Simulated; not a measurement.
# Ga2PN (ordered alloy on zincblende lattice): maximally localised Wannier functions, part 4 of 4

Where do the localised orbitals of Ga2PN (ordered alloy on zincblende lattice) sit, how far are they spread, and how do the settings change that? Plan: PBE, anion s p, 6×6×6; PBE, anion s p, 4×4×4; PBE, anion s p, 8×8×8; PBE, anion p, 6×6×6; PBE, all s p, disentangled, 6×6×6; PBE, cation s and anion p, disentangled, 6×6×6; r2SCAN, anion s p, 6×6×6; r2SCAN, anion p, 6×6×6; r2SCAN, all s p, disentangled, 6×6×6 (level, trial orbitals, Wannier mesh).

Plane waves, PAW. The steps go on from the part before.

### Step 10. r2SCAN, all s p, disentangled, 6×6×6

Contents of input.yaml:

```yaml
crystal:
  lattice:
    - [1.7612221345, 1.0168420734, 5.8167776007]
    - [-1.7612221345, 1.0168420734, 5.8167776007]
    - [0.0, -2.0336841469, 5.8167776007]
  atoms:
    - { symbol: "N", position: [0.0007122857, 0.0007122857, 0.0007122857] }
    - { symbol: P, position: [0.5012177282, 0.5012177282, 0.5012177282] }
    - { symbol: Ga, position: [0.6353887919, 0.6353887919, 0.6353887919] }
    - { symbol: Ga, position: [0.1126811942, 0.1126811942, 0.1126811942] }
kpoints:
  mp_grid: { grid: [6, 6, 6] }
  band_path:
    path:
      - [[0.0, 0.0, 0.0], [-0.5, -0.5, -0.5], [-0.5, -0.1870394720983, -0.8129605279017]]
      - [[-0.1870394720983, 0.1870394720983, -0.5], [2.687231144993e-16, 9.202563219574e-17, -0.5], [0.0, 0.0, 0.0], [2.588438297281e-16, 0.3435197360491, -0.3435197360491]]
      - [[-0.3435197360491, 5.843822546387e-17, -0.6564802639509], [-0.5, 3.001768664976e-17, -0.5], [0.0, 0.0, 0.0]]
    npoints: 10
hamiltonian:
  xc: r2scan
scf:
  occupations: { method: fermi_dirac, width: 0.02 }
  n_extra_bands: 16
output:
  forces: false
  stress: false
  eigenvalues: true
  wannier:
    kmesh: [6, 6, 6]
    projections:
      - { species: "N", l: s, shell: 2 }
      - { species: "N", l: p, shell: 2 }
      - { species: P, l: s, shell: 3 }
      - { species: P, l: p, shell: 3 }
      - { species: Ga, l: s, shell: 4 }
      - { species: Ga, l: p, shell: 4 }
    minimise: true
    write_hr: true
    conv_tol: 1.0e-08
    max_iter: 3000
    disentanglement: { window: [-16.95, 25.05], frozen_window: [1.05, 10.55] }
  write_density: true
  write_potential: true
  elf: true
  volumetric_format: npy
```

The run is started by

```console
> dft run input.yaml --threads 4 --pin off --max-ram 3686MiB --backend cpu --events-out ev --progress --plain --runs-dir out
```

The log of the run:

```text
Warning: RAYON_NUM_THREADS=4 ignored (pool sized by the plan → 4); use --threads N
basis.fft_grid_basis auto: the FFT boxes are laid along the combinations [[1, -1, 0], [0, 1, 0], [0, -1, 1]] of the cell's own vectors, 3.522, 6.162 and 3.522 Å long. The dense box has 27×45×27 points. Along the cell's own vectors, as sized, it would have 45×45×45, 2.78 times as many. Of the 6 symmetry operations that the crystal satisfies within crystal.symmetry.tolerance (time reversal apart; of a slab, those that keep its plane) the dense box along the cell's own vectors carries 6, and the one as laid loses 4 of those. basis.fft_grid_basis: typed keeps the cell's own vectors: state it where this run's energies or levels are differenced outside the engine with another run's, or held beside a run that keeps those vectors. Those combinations have planes normal to reciprocal vector 3, as the cell's own vectors have. Each planar average written beside output.write_density, output.write_potential has a row for each plane of the box: 27. The volumetric files lie along those combinations, not along the cell's own vectors: a cube or XSF file states them, and fields.json those of NumPy files.
scf.n_extra_bands = 16 over 18 filled bands (N_el = 36.0): the run solves 34 bands
Engine: dft, aarch64-unknown-linux-gnu
Pseudopotentials: kind: paw
Pseudopotential: N, paw, valence charge 5, recommended cutoff 500 eV (meta_gga), N.paw
Pseudopotential: P, paw, valence charge 5, recommended cutoff 500 eV (meta_gga), P.paw
Pseudopotential: Ga, paw, valence charge 13, recommended cutoff 500 eV (meta_gga), Ga.paw
Functional definition: r2SCAN
  parameter k0 = 0.174
  parameter k1 = 0.065
  parameter a1 = 4.9479
  exchange = r2scan_x(k0 = k0, k1 = k1, a1 = a1)
  correlation = r2scan_c
Crystal: 4 atoms, lattice volume = 62.503 Å³
Basis set: ecut = 500 eV, 1575 PW (Γ), FFT grids on a1−a2, a2, −a2+a3, exchange–correlation on 108×180×108 points (64 copies of the dense FFT grid, shifted against one another)
Bands: 34, of which v1, the nominal top of the filled ones, is band 18 counted from 1 (17 counted from 0)
Symmetry: 6 space group operations
Space group: R3m (ITA 160), of the structure as read, at distance tolerance 4.0e-5 Å
k-points: 32 of 216 (time reversal used)
Non-local potential: N, projectors of the file, l = 0: 2, l = 1: 2, l = 2: 1
Non-local potential: P, projectors of the file, l = 0: 2, l = 1: 2, l = 2: 2
Non-local potential: Ga, projectors of the file, l = 0: 2, l = 1: 2, l = 2: 3, l = 3: 1
PAW form: soft (Blöchl's): semilocal exchange-correlation on the pseudo side does not see the compensation charge
PAW frozen core: N, regenerated for the run's functional (the file was generated under x = pbe(κ = 0.804, μ = 0.2195149727645171), c = pbe(β = 0.06672455060314922))
PAW frozen core: P, regenerated for the run's functional (the file was generated under x = pbe(κ = 0.804, μ = 0.2195149727645171), c = pbe(β = 0.06672455060314922))
PAW frozen core: Ga, regenerated for the run's functional (the file was generated under x = pbe(κ = 0.804, μ = 0.2195149727645171), c = pbe(β = 0.06672455060314922))
PAW one-centre angular grid: N, 302 points (default); XC on 160 Gauss nodes
PAW one-centre angular grid: P, 302 points (default); XC on 160 Gauss nodes
PAW one-centre angular grid: Ga, 590 points (default); XC on 160 Gauss nodes
Initial density: superposition of atomic densities (neutral atoms: chi_scale 0, normalization atom), corrected by the library's trained network
Initial wavefunctions: pseudopotential atomic-orbital guess
Functional: x = r2scan, c = r2scan; τ floored in thin density (d = 2e-4 eV/Å³)
SCF iter   1: F=—  HF=-8725.622832 eV  |F-HF|=—  |Δ(HF+E_count)|=         —  Δρ=9.84e-3  dr2=2.71e-2  dr2_τ=6.17e-2  ethr=1.77e-3  ⟨swp⟩=6.4  Hψ=5630  notcnv=0  defer=79
preconditioner: auto → none  [insulator: Δε(μ)=0.048 eV  Ē_g=21.996 eV  σ=0.020 eV  W_gap=0.52  n_scr=16 (ndim 8)  ℏωp=28.2 eV  f_vac=0.006  D(μ)=0.54/eV (n_scr^D=2)  ε∞_Penn≈2.6]
SCF iter   2: F=—  HF=-8725.662597 eV  |F-HF|=—  |Δ(HF+E_count)|=   3.98e-2  Δρ=3.34e-3  dr2=7.42e-3  dr2_τ=3.36e-4  ethr=7.54e-5  ⟨swp⟩=3.0  Hψ=2355  notcnv=0  defer=287
SCF iter   3: F=—  HF=-8725.661381 eV  |F-HF|=—  |Δ(HF+E_count)|=   1.22e-3  Δρ=2.53e-3  dr2=1.72e-3  dr2_τ=1.19e-4  ethr=2.06e-5  ⟨swp⟩=2.3  Hψ=1522  notcnv=0  defer=287
SCF iter   4: F=—  HF=-8725.661835 eV  |F-HF|=—  |Δ(HF+E_count)|=   4.55e-4  Δρ=1.32e-3  dr2=1.13e-3  dr2_τ=1.05e-4  ethr=4.78e-6  ⟨swp⟩=2.1  Hψ=1517  notcnv=0  defer=287
SCF iter   5: F=—  HF=-8725.661642 eV  |F-HF|=—  |Δ(HF+E_count)|=   1.93e-4  Δρ=1.69e-4  dr2=2.39e-5  dr2_τ=2.45e-6  ethr=3.14e-6  ⟨swp⟩=2.4  Hψ=1335  notcnv=0  defer=287
SCF iter   6: F=—  HF=-8725.661637 eV  |F-HF|=—  |Δ(HF+E_count)|=   5.65e-6  Δρ=7.77e-5  dr2=4.98e-6  dr2_τ=3.95e-7  ethr=6.63e-8  ⟨swp⟩=3.3  Hψ=1487  notcnv=0  defer=287
SCF iter   7: F=—  HF=-8725.661636 eV  |F-HF|=—  |Δ(HF+E_count)|=   9.78e-7  Δρ=3.80e-5  dr2=5.45e-7  dr2_τ=1.84e-8  ethr=1.38e-8  ⟨swp⟩=2.0  Hψ=924  notcnv=0  defer=287
SCF iter   8: F=-8725.661636 eV  HF=-8725.661636 eV  |F-HF|=1.24e-8  |Δ(HF+E_count)|=   3.88e-8  Δρ=8.05e-6  dr2=2.76e-8  dr2_τ=8.69e-10  ethr=2.78e-10  ⟨swp⟩=8.9  Hψ=5225  notcnv=0
SCF 1 converged in 8 iterations: F = -8725.661636 eV  dr2 = 2.76e-8
NSCF: frozen V_eff on 73 k-points
NSCF: frozen V_eff on 34 k-points
the Wannier pass solved 34 of the 216 points of its mesh, and has the states at the others by symmetry: states obtained by the crystal's operations at points that were solved too leave a residual of 2.69e-13 eV (read by the count's bands and the next), within 5.56e-6 eV
NSCF: frozen V_eff on 34 k-points
the Wannier pass solved 34 of the 216 points of its mesh, and has the states at the others by symmetry: states obtained by the crystal's operations at points that were solved too leave a residual of 3.41e-13 eV (read by the count's bands and the next), within 5.56e-6 eV
SCF converged after 8 iterations
Free energy (F): -8725.661636 eV
Harris-Foulkes:  -8725.661636 eV  (|F-HF|=1.24e-8)
Internal energy: -8725.660970 eV  (E = F + TS)
E sigma→0 (E₀):  -8725.661303 eV
Entropy (-TS):   -0.000666 eV (-0.166 meV/atom)
Fermi energy:    9.013953 eV
--- Per-component energies (eV) ---
  E_band       = -96.335092
  E_kinetic    = 430.560287
  E_local      = -4295.836405  (includes V_loc(G=0)·N_el)
  E_nonlocal   = 936.588962
  E_hartree    = 1985.064947
  E_xc         = -242.480688
  E_vxc        = -268.149803  (∫ρ·V_xc dr)
  E_paw        = -4715.958940  (= ΣΔE_a)
  E_vpaw       = -883.532209  (= ΣTr[D̂ρ^β])
  E_aug_tail   = -0.000061  (compensation charges beyond the density's cutoff)
  E_vtau       = 13.908976  (kinetic-family band-sum trace: ∫τ·v_τ [+ j·A + Jᵃ·Aᵃ] dr)
  E_ewald      = -2822.172525
  E_core_change = -1.426546  (= ΣΔE_core)
  E_smearing   = -0.000666  (= −TS)
  E_closure    = -0.000000  (closes the sum)
  Σ components = -8725.661636   (vs F -8725.661636, Δ=0.00e0)
--- Band table (eV; the first three rows and the last of 32) ---
  k-point 0: bands = ["-8.1656", "-6.9621", "-6.9621", "-6.9493", "-6.8631", "-6.8631", "-6.4083", "-6.4083", "-6.2634", "-6.2353", "-6.2353", "-3.7752", "0.9017", "6.1342", "6.1342", "7.4489", "8.1739", "9.0464", "9.0464", "13.4103", "14.2755", "14.2755", "14.7465", "15.5153", "15.5153", "17.1882", "20.3042", "20.9198", "21.1017", "21.1017", "23.2086", "23.2086", "24.2389", "24.8967"]
  k-point 1: bands = ["-8.1015", "-7.0185", "-6.9447", "-6.8741", "-6.8577", "-6.7896", "-6.4693", "-6.3886", "-6.2548", "-6.2352", "-6.0895", "-3.4769", "1.2262", "4.5925", "5.8429", "6.8133", "7.1366", "8.3425", "9.7037", "13.2242", "14.0396", "14.9534", "15.2051", "15.8509", "16.2981", "17.7255", "18.9678", "20.7631", "21.2846", "22.1004", "23.3022", "23.3069", "23.6948", "24.8001"]
  k-point 2: bands = ["-8.0152", "-7.0152", "-6.9214", "-6.8914", "-6.8343", "-6.6112", "-6.5349", "-6.3543", "-6.2836", "-6.2290", "-5.6414", "-2.6937", "1.6403", "3.2844", "3.9721", "5.3339", "6.0799", "7.3526", "11.1249", "12.3983", "13.0114", "14.5200", "15.8798", "17.0077", "17.6428", "18.4624", "19.0074", "20.7122", "21.1430", "22.8857", "23.1281", "25.7731", "27.1316", "27.5717"]
  k-point 31: bands = ["-8.1314", "-6.9599", "-6.9599", "-6.8953", "-6.8614", "-6.8614", "-6.4114", "-6.4114", "-6.2367", "-6.2367", "-6.1018", "-4.5071", "3.3222", "4.0244", "6.1828", "6.1828", "8.8625", "8.8625", "9.9293", "12.8499", "13.9680", "14.5581", "14.5581", "16.2900", "16.2900", "17.9530", "19.2365", "19.2365", "20.4622", "21.4881", "21.4881", "21.7470", "23.8246", "26.9586"]
Wannier search: line search 1 of at most 3000: gauge-dependent spread (as the search counts it) 8.5461046 Å², largest recent change 4.8e0 Å² and fall left 2.5e-2 Å² against conv_tol 1.0e-8 Å², 0 stops escaped
```

Run time: 21 s. Hardware: 4 threads of Arm Neoverse V1, shared host; peak memory 0.72 GiB.

The windows are typed on the program's own energy scale, on which the last band filled by count tops at 9.05 eV (the bands overlap, so it is not filled everywhere).

The head of wannier.spreads.toml:

```toml
omega_i_ang2 = 22.820967868298794
omega_d_ang2 = 0.09717381656601919
omega_od_ang2 = 2.899960110057972
omega_total_ang2 = 25.818101794922786
least_projectability = 0.42094133529612743
b_vectors_match_mmn = true
n_iter = 57
converged = true
rejected_fitted_steps = 1
dis_converged = true
dis_n_iter = 407
dis_n_moved = 0
dis_level_miss = 0.0024558120922776785
```

The functions (centres in Å, on-site energies from the highest level of the last filled band):

```tsv
n	x	y	z	spread (Å²)	on-site (eV)	nearest atoms	distance (Å)
1	0.000	0.000	0.235	1.252	-6.725	N1	0.22
2	0.182	0.105	-0.061	1.107	-5.113	N1	0.22
3	-0.182	0.105	-0.061	1.107	-5.113	N1	0.22
4	0.000	-0.210	-0.061	1.107	-5.113	N1	0.22
5	0.548	-0.317	8.981	1.453	-0.958	P2	0.68
6	0.000	0.000	8.111	1.560	-0.510	P2	0.64
7	-0.548	-0.317	8.981	1.453	-0.958	P2	0.68
8	0.000	0.633	8.981	1.453	-0.958	P2	0.68
9	-0.693	0.400	10.870	1.741	3.218	Ga3	0.83
10	0.638	0.368	1.753	2.014	2.011	Ga4	0.77
11	0.000	0.000	11.773	1.925	3.032	Ga3	0.69
12	0.693	0.400	10.870	1.741	3.218	Ga3	0.83
13	0.000	-0.800	10.870	1.741	3.218	Ga3	0.83
14	0.000	0.000	2.947	2.136	1.903	Ga4	0.98
15	-0.638	0.369	1.753	2.014	2.011	Ga4	0.77
16	0.000	-0.737	1.753	2.014	2.011	Ga4	0.77
```

Along the path each interpolated band stays within 0.03, 0.02, 0.00, 0.00, 0.01, 0.01, 0.01, 0.01, 0.29, 0.51, 0.79, 0.63 and so on, 1.04 at most for the rest, eV of the nearest computed level, from the lowest band up; bands outside the frozen window needn't match, and between the mesh's points a coarse mesh lets the others stray too.

Misses of an eV or more mean that the model does not follow those bands.

### Step 11. All runs side by side

```tsv
run	functions	total spread (Å²)	invariant part (Å²)	mean spread (Å²)	largest miss of a band (eV)	time
PBE, anion s p, 6×6×6	8	15.138	14.346	1.892	0.38	6.5 s
PBE, anion s p, 4×4×4	8	13.972	13.133	1.747	0.34	4.6 s
PBE, anion s p, 8×8×8	8	15.660	14.900	1.957	0.45	10 s
PBE, anion p, 6×6×6	6	14.265	13.663	2.378	0.17	6.4 s
PBE, all s p, disentangled, 6×6×6	16	22.266	19.370	1.392	1.04	14 s
PBE, cation s and anion p, disentangled, 6×6×6	8	17.852	16.643	2.231	1.06	12 s
r2SCAN, anion s p, 6×6×6	8	14.355	13.560	1.794	0.16	11 s
r2SCAN, anion p, 6×6×6	6	13.907	13.333	2.318	0.13	11 s
r2SCAN, all s p, disentangled, 6×6×6	16	25.818	22.821	1.614	1.04	21 s
```

### Step 12. What came out

The summary covers parts 1 to 4.

| quantity | value |
| --- | --- |
| total spread, PBE, anion s p, 6×6×6 | 15.14 Å² over 8 functions |
| total spread, PBE, anion s p, 4×4×4 | 13.97 Å² over 8 functions |
| total spread, PBE, anion s p, 8×8×8 | 15.66 Å² over 8 functions |
| total spread, PBE, anion p, 6×6×6 | 14.27 Å² over 6 functions |
| total spread, PBE, all s p, disentangled, 6×6×6 | 22.27 Å² over 16 functions |
| total spread, PBE, cation s and anion p, disentangled, 6×6×6 | 17.85 Å² over 8 functions |
| total spread, r2SCAN, anion s p, 6×6×6 | 14.35 Å² over 8 functions |
| total spread, r2SCAN, anion p, 6×6×6 | 13.91 Å² over 6 functions |
| total spread, r2SCAN, all s p, disentangled, 6×6×6 | 25.82 Å² over 16 functions |
| centres of the first set | 0.32 to 0.87 Å from the nearest atom |

With PBE, anion s p, 6×6×6 the 8 functions move off the atoms, with a mean spread of 1.89 Å²; 95 % of the total is gauge invariant. The total spread goes from 13.97 Å² on 4×4×4 to 15.66 Å² on 8×8×8: finite differences in k understate it on coarse meshes, while the largest miss of a band goes from 0.34 to 0.45 eV. On one set and mesh the functional gives 15.14 (PBE), 14.35 (r2SCAN) Å². The disentangled models miss some band by up to 1.1 eV, which may lie outside their frozen windows.
